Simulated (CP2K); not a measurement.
# C2H6AlCl (AlMe2Cl) at MNDOD

What is the vertical ionisation energy of C2H6AlCl (AlMe2Cl) at MNDOD? 

Program for the calculation: CP2K 2026.2.

4 further runs of the same task are left out: 1 that didn't finish, 3 set aside as unsound or not needed.

## 1. The molecule

The species is C2H6AlCl (10 atoms), meant as a singlet with charge 0. As SMILES, `[CH3][Al]([CH3])[Cl]`. Geometry: a GFN2-xTB relaxation, a rough one for these elements and not checked as a minimum.

Bond lengths: Al1–C2 1.994 Å, Al1–C6 1.994 Å, Al1–Cl10 2.038 Å, C2–H3 1.094 Å, C2–H4 1.093 Å, C2–H5 1.095 Å, C6–H7 1.093 Å, C6–H8 1.093 Å, C6–H9 1.095 Å. Some angles: C2–Al1–C6 124.0°, C2–Al1–Cl10 118.0°, C6–Al1–Cl10 117.9°, Al1–C2–H3 112.2°, Al1–C2–H4 112.4°, Al1–C2–H5 111.9°, Al1–C6–H7 112.3°, Al1–C6–H8 112.4°, Al1–C6–H9 111.7°, H3–C2–H4 105.9°.

## 2. The energy at MNDOD

molecule.inp

```
&GLOBAL
 PROJECT molecule
 RUN_TYPE ENERGY
 PRINT_LEVEL MEDIUM
&END

&FORCE_EVAL
 METHOD QUICKSTEP
 &DFT
  CHARGE 0
  MULTIPLICITY 1
  &QS
   METHOD MNDOD
   EPS_DEFAULT 1.0E-10
   &SE
    &COULOMB
     CUTOFF [angstrom] 50
     RC_RANGE [angstrom] 0
    &END
    &EXCHANGE
     CUTOFF [angstrom] 50
     RC_RANGE [angstrom] 0
    &END
   &END
  &END
  &POISSON
   PERIODIC NONE
   POISSON_SOLVER ANALYTIC
  &END
  &SCF
   SCF_GUESS ATOMIC
   EPS_SCF 1.0E-06
   MAX_SCF 100
   ADDED_MOS 8
   &DIAGONALIZATION
    ALGORITHM STANDARD
   &END
   &MIXING
    METHOD DIRECT_P_MIXING
    ALPHA 0.4
   &END
  &END
  &PRINT
   &MOMENTS
    PERIODIC F
    REFERENCE COM
    MAX_MOMENT 1
   &END
   &MO ON
    ENERGIES T
    OCCUPATION_NUMBERS T
    NDIGITS 6
    &EACH
     QS_SCF 0
    &END
    ADD_LAST NUMERIC
   &END
   &HIRSHFELD OFF
   &END
  &END
 &END
 &SUBSYS
  &CELL
   ABC [angstrom] 16.6 16.1 13.8
   PERIODIC NONE
  &END
  &COORD
   Al     8.144670     7.748075     6.902800
   C     10.136890     7.665715     6.904880
   H     10.567420     8.103855     7.809770
   H     10.576690     8.215295     6.068230
   H     10.503210     6.635855     6.842710
   C      7.097620     9.444695     6.909370
   H      7.235280    10.020605     5.990230
   H      7.387640    10.110185     7.726610
   H      6.023310     9.257255     7.010380
   Cl     7.113860     5.989815     6.895430
  &END
 &END
&END
```

Run with:

```
$ OMP_NUM_THREADS=1 cp2k.psmp -i molecule.inp > molecule.out 2>&1
```

Standard output:

```text
CP2K| version string:                                       CP2K version 2026.2
[...]
 GLOBAL| Method name                                                        CP2K
[...]
 GLOBAL| Run type                                                         ENERGY
[...]
                             - Atoms:                                         10
[...]
                             - Spherical basis functions:                     32
[...]
 Number of electrons:                                                         24
[...]
     1 P_Mix/Diag. 0.40E+00    0.0     0.85843460       -18.3230786240 -1.83E+01
[...]
    15 DIIS/Diag.  0.83E-07    0.0     0.00000016       -24.1889723797 -5.28E-12
  *** SCF run converged in    15 steps ***
  Core-core repulsion energy [eV]:                           1201.99438344406735
  Core Hamiltonian energy [eV]:                             -1031.83306224297917
  Two-electron integral energy [eV]:                        -1656.75346744025319
  Electronic energy [eV]:                                   -1860.20979596310599
  Total energy [eV]:                                         -658.21541251903864
  Atomic reference energy [eV]:                               654.27839003829286
  Heat of formation [kcal/mol]:                               -90.78990242576688
[...]
 SE_DIPOLE| Moment [Debye]         -0.27155512      -0.46421004       0.00007766
 SE_DIPOLE| Derivative [a.u.]       0.00000000       0.00000000       0.00000000
 ENERGY| Total FORCE_EVAL ( QS ) energy [hartree]            -24.188972379677359
[...]
```

It took 0.4 s on 1 thread of Arm Neoverse N1, shared host; peak memory 0.14 GiB.

## 3. The doublet cation, same level

calc.inp

```
&FORCE_EVAL
    METHOD Quickstep
    &DFT
        CHARGE 1
        MULTIPLICITY 2
        LSD T
        ! Quickstep
        &QS
            METHOD MNDOD
            EPS_DEFAULT 1.0E-10
            &SE
                &COULOMB
                    CUTOFF [angstrom] 50
                    RC_RANGE [angstrom] 0
                &END COULOMB
                &EXCHANGE
                    CUTOFF [angstrom] 50
                    RC_RANGE [angstrom] 0
                &END EXCHANGE
            &END SE
        &END QS
        &POISSON
            PERIODIC NONE
            POISSON_SOLVER ANALYTIC
        &END POISSON
        &SCF
            SCF_GUESS ATOMIC
            EPS_SCF 1.0E-06
            MAX_SCF 150
            ADDED_MOS 2
            &DIAGONALIZATION
                ALGORITHM STANDARD
            &END DIAGONALIZATION
            &MIXING
                METHOD DIRECT_P_MIXING
                ALPHA 0.4
            &END MIXING
        &END SCF
        &PRINT
            &MOMENTS
                PERIODIC F
                REFERENCE COM
                MAX_MOMENT 1
            &END MOMENTS
            &MO ON
                ENERGIES T
                OCCUPATION_NUMBERS T
                NDIGITS 6
                &EACH
                    QS_SCF 0
                &END EACH
                ADD_LAST NUMERIC
            &END MO
            &HIRSHFELD OFF
            &END HIRSHFELD
        &END PRINT
    &END DFT
    ! atoms, cell and kinds
    &SUBSYS
        &CELL
            ABC [angstrom] 16.6 16.1 13.8
            PERIODIC NONE
        &END CELL
        &COORD
            Al     8.144670     7.748075     6.902800
            C     10.136890     7.665715     6.904880
            H     10.567420     8.103855     7.809770
            H     10.576690     8.215295     6.068230
            H     10.503210     6.635855     6.842710
            C      7.097620     9.444695     6.909370
            H      7.235280    10.020605     5.990230
            H      7.387640    10.110185     7.726610
            H      6.023310     9.257255     7.010380
            Cl     7.113860     5.989815     6.895430
        &END COORD
    &END SUBSYS
&END FORCE_EVAL

&GLOBAL
    PROJECT_NAME calc
    RUN_TYPE ENERGY
    PRINT_LEVEL MEDIUM
&END GLOBAL
```

Run with:

```
$ OMP_NUM_THREADS=1 cp2k.psmp calc.inp > calc.out
```

Standard output:

```text
CP2K| version string:                                       CP2K version 2026.2
[...]
 GLOBAL| Method name                                                        CP2K
[...]
 GLOBAL| Run type                                                         ENERGY
[...]
                             - Atoms:                                         10
[...]
                             - Spherical basis functions:                     32
[...]
 Number of electrons:                                                         12
[...]
     1 P_Mix/Diag. 0.40E+00    0.0     0.42872606       -18.2327953362 -1.82E+01
[...]
    19 DIIS/Diag.  0.21E-06    0.0     0.00000040       -23.8147361489 -3.88E-12
  *** SCF run converged in    19 steps ***
  Core-core repulsion energy [eV]:                           1201.99438344406735
  Core Hamiltonian energy [eV]:                             -1001.03551223818647
  Two-electron integral energy [eV]:                        -1697.98159599119685
  Electronic energy [eV]:                                   -1850.02631023378513
  Total energy [eV]:                                         -648.03192678971766
  Atomic reference energy [eV]:                               654.27839003829286
  Heat of formation [kcal/mol]:                               144.04687593677340
[...]
 SE_DIPOLE| Moment [Debye]         -2.07651649      -3.54408842      -0.01395931
 SE_DIPOLE| Derivative [a.u.]       0.00000000       0.00000000       0.00000000
 ENERGY| Total FORCE_EVAL ( QS ) energy [hartree]            -23.814736148877678
[...]
```

Wall time 0.44 s (1 thread of Arm Neoverse N1, shared host); peak memory 0.14 GiB.

## 4. Outcome

At MNDOD:

| quantity | value |
| --- | --- |
| singlet C2H6AlCl: total energy | -24.18897 Eh |
| singlet C2H6AlCl: dipole moment | 0.54 D |
| singlet C2H6AlCl: HOMO energy | -10.54 eV |
| singlet C2H6AlCl: LUMO energy | 0.11 eV |
| singlet C2H6AlCl: HOMO–LUMO gap | 10.65 eV |
| singlet C2H6AlCl: heat of formation | -90.8 kcal/mol |
| doublet cation: total energy | -23.81474 Eh |
| doublet cation: HOMO energy (highest over α and β) | -16.18 eV |
| doublet cation: LUMO energy (lowest over α and β) | -9.79 eV |
| doublet cation: heat of formation | 144.0 kcal/mol |
| vertical ionisation energy (to the doublet cation) | 10.183 eV |

What this shows: The vertical ionisation energy comes to 10.18 eV (235 kcal/mol).
